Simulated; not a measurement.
# K3C4: from a guess to a relaxed structure

The task: take a trial cell of K3C4 to zero force and stress.

Method: DFT PBE, scalar-relativistic, plane waves, PAW.

## (1) The starting structure

The structure is hexagonal, space group P6/mmm (No. 191). The conventional cell has a = 5.699 Å, b = 5.699 Å, c = 5.006 Å, α = 90.00°, β = 90.00°, γ = 120.00°. K (site symmetry mmm) is surrounded by 4 C at 2.11 Å. C (site symmetry 3m) is surrounded by 3 K at 2.11 Å.

Coordinates:

```cif
data_structure
_symmetry_space_group_name_H-M 'P 1'
_symmetry_Int_Tables_number 1
_cell_length_a 5.6991
_cell_length_b 5.6991
_cell_length_c 5.0057
_cell_angle_alpha 90.000
_cell_angle_beta 90.000
_cell_angle_gamma 120.000
_cell_volume 140.80
loop_
_atom_site_label
_atom_site_type_symbol
_atom_site_fract_x
_atom_site_fract_y
_atom_site_fract_z
_atom_site_occupancy
K1 K 0.50000 0.00000 0.00000 1
K2 K 0.00000 0.50000 0.00000 1
K3 K 0.50000 0.50000 0.00000 1
C1 C 0.33333 0.66667 0.73476 1
C2 C 0.33333 0.66667 0.26524 1
C3 C 0.66667 0.33333 0.26524 1
C4 C 0.66667 0.33333 0.73476 1
```

Recipe of the guess: random cell by space group and Wyckoff sites (P6/mmm, No. 191). Lengths come from tabulated atomic sizes and are only a guess.

## (2) A first look at the guess

input.yaml

```yaml
crystal:
  lattice:
    - [5.69907349, 0.0, 0.0]
    - [-2.84953675, 4.93554242, 0.0]
    - [0.0, 0.0, 5.00574306]
  atoms:
    - { symbol: K, position: [0.5, 0.0, 0.0] }
    - { symbol: K, position: [0.0, 0.5, 0.0] }
    - { symbol: K, position: [0.5, 0.5, 0.0] }
    - { symbol: C, position: [0.33333333, 0.66666667, 0.73476147] }
    - { symbol: C, position: [0.33333333, 0.66666667, 0.26523853] }
    - { symbol: C, position: [0.66666667, 0.33333333, 0.26523853] }
    - { symbol: C, position: [0.66666667, 0.33333333, 0.73476147] }
basis:
  ecutwfc: 420
kpoints:
  mp_grid: { grid: [6, 6, 4] }
hamiltonian:
  xc: pbe
scf:
  occupations: { method: gaussian, width: 0.1 }
  lower_state_search: "off"
output:
  forces: true
  stress: true
  eigenvalues: true
```

Started as:

```console
$ dft run input.yaml --threads 1 --pin off --max-ram 2560MiB --backend cpu --events-out ev --progress --plain --runs-dir out
```

The log of the run, cut to the lines that bear on the results:

```text
[...]
SCF converged after 7 iterations
Free energy (F): -5584.530605 eV
[...]
E sigma→0 (E₀):  -5584.522000 eV
Entropy (-TS):   -0.017210 eV (-2.459 meV/atom)
Fermi energy:    4.314644 eV
[...]
--- Forces (eV/Å), atoms counted from 1 ---
  atom   1  K      0.00000000     0.00000000     0.00000000
  atom   2  K      0.00000000     0.00000000    -0.00000000
  atom   3  K     -0.00000000     0.00000000     0.00000000
  atom   4  C      0.00000000    -0.00000000    -6.80315848
  atom   5  C     -0.00000000    -0.00000000     6.80315848
  atom   6  C     -0.00000000     0.00000000     6.80315848
  atom   7  C     -0.00000000     0.00000000    -6.80315848
[...]
--- Stress (GPa, compression-positive) ---
       31.032666      -0.000000      -0.000000
       -0.000000      31.032666      -0.000000
       -0.000000      -0.000000      12.735952
  P = ⅓ Tr σ = 24.9338 GPa (249.338 kbar)
--- Band table (eV; the first three rows and the last of 21) ---
[...]
```

It took 3.9 s on 1 thread of Intel Xeon Platinum 8488C (Sapphire Rapids), shared host; peak memory 0.43 GiB.

From the probe: pressure 24.9 GPa, largest force 6.80 eV/Å, gap on this mesh none (metal). A cheap, loose relaxation comes first.

## (3) Spin check on a coarse mesh

input.yaml

```yaml
crystal:
  lattice:
    - [5.69907349, 0.0, 0.0]
    - [-2.84953675, 4.93554242, 0.0]
    - [0.0, 0.0, 5.00574306]
  atoms:
    - { symbol: K, position: [0.5, 0.0, 0.0] }
    - { symbol: K, position: [0.0, 0.5, 0.0] }
    - { symbol: K, position: [0.5, 0.5, 0.0] }
    - { symbol: C, position: [0.33333333, 0.66666667, 0.73476147], spin: 1.0 }
    - { symbol: C, position: [0.33333333, 0.66666667, 0.26523853], spin: 1.0 }
    - { symbol: C, position: [0.66666667, 0.33333333, 0.26523853], spin: 1.0 }
    - { symbol: C, position: [0.66666667, 0.33333333, 0.73476147], spin: 1.0 }
basis:
  ecutwfc: 420
kpoints:
  mp_grid: { grid: [6, 6, 4] }
hamiltonian:
  xc: pbe
scf:
  occupations: { method: gaussian, width: 0.1 }
  lower_state_search: "off"
output:
  forces: true
  stress: true
  eigenvalues: true
  populations: true
magnetization:
  spin_polarized: true
```

Started as:

```console
$ dft run input.yaml --threads 1 --pin off --max-ram 2560MiB --backend cpu --events-out ev --progress --plain --runs-dir out
```

The log of the run, cut to the lines that bear on the results:

```text
[...]
SCF converged after 20 iterations
Magnetization: 0.0000 μB (21.5000 up, 21.5000 down)
Absolute magnetization: 0.0000 μB (∫|ρ↑−ρ↓|, with the PAW one-centre terms)
Spin contamination: 0.0000 ħ² per cell (⟨S²⟩ above its minimum at these occupations)
[...]
Free energy (F): -5584.530605 eV
[...]
E sigma→0 (E₀):  -5584.522000 eV
Entropy (-TS):   -0.017209 eV (-2.458 meV/atom)
Fermi energy:    4.314613 eV
[...]
       -0.000000      -0.000000      12.735819
  P = ⅓ Tr σ = 24.9337 GPa (249.337 kbar)
--- Band table (eV; the first three rows and the last of 42) ---
[...]
--- Löwdin populations: 7 sites ---
  site symbol       q [e]    m [muB]
     0      K      7.8567     0.0000
     1      K      7.8567     0.0000
     2      K      7.8567     0.0000
     3      C      4.6735     0.0000
     4      C      4.6735     0.0000
     5      C      4.6735     0.0000
     6      C      4.6735     0.0000
  spilling = 0.017113 (of n_electrons = 43.000000)
```

Run time: 18 s. Hardware: 1 thread of Intel Xeon Platinum 8488C (Sapphire Rapids), shared host; peak memory 0.5 GiB.

By site:

| atom | Löwdin electrons |
| --- | --- |
| K1 | 7.86 |
| K2 | 7.86 |
| K3 | 7.86 |
| C4 | 4.67 |
| C5 | 4.67 |
| C6 | 4.67 |
| C7 | 4.67 |

The Löwdin counts miss 0.74 of the 43 electrons, which the atomic orbitals do not span, so they are no charges.

The same cell is solved with trial moments on C. The largest site moment that stays is 0.00 μB and the cell's total 0.00 μB. The workflow keeps spin only above 0.25 μB on a site, so the next run goes without spin.

(Part 1 of 4 ends here.)
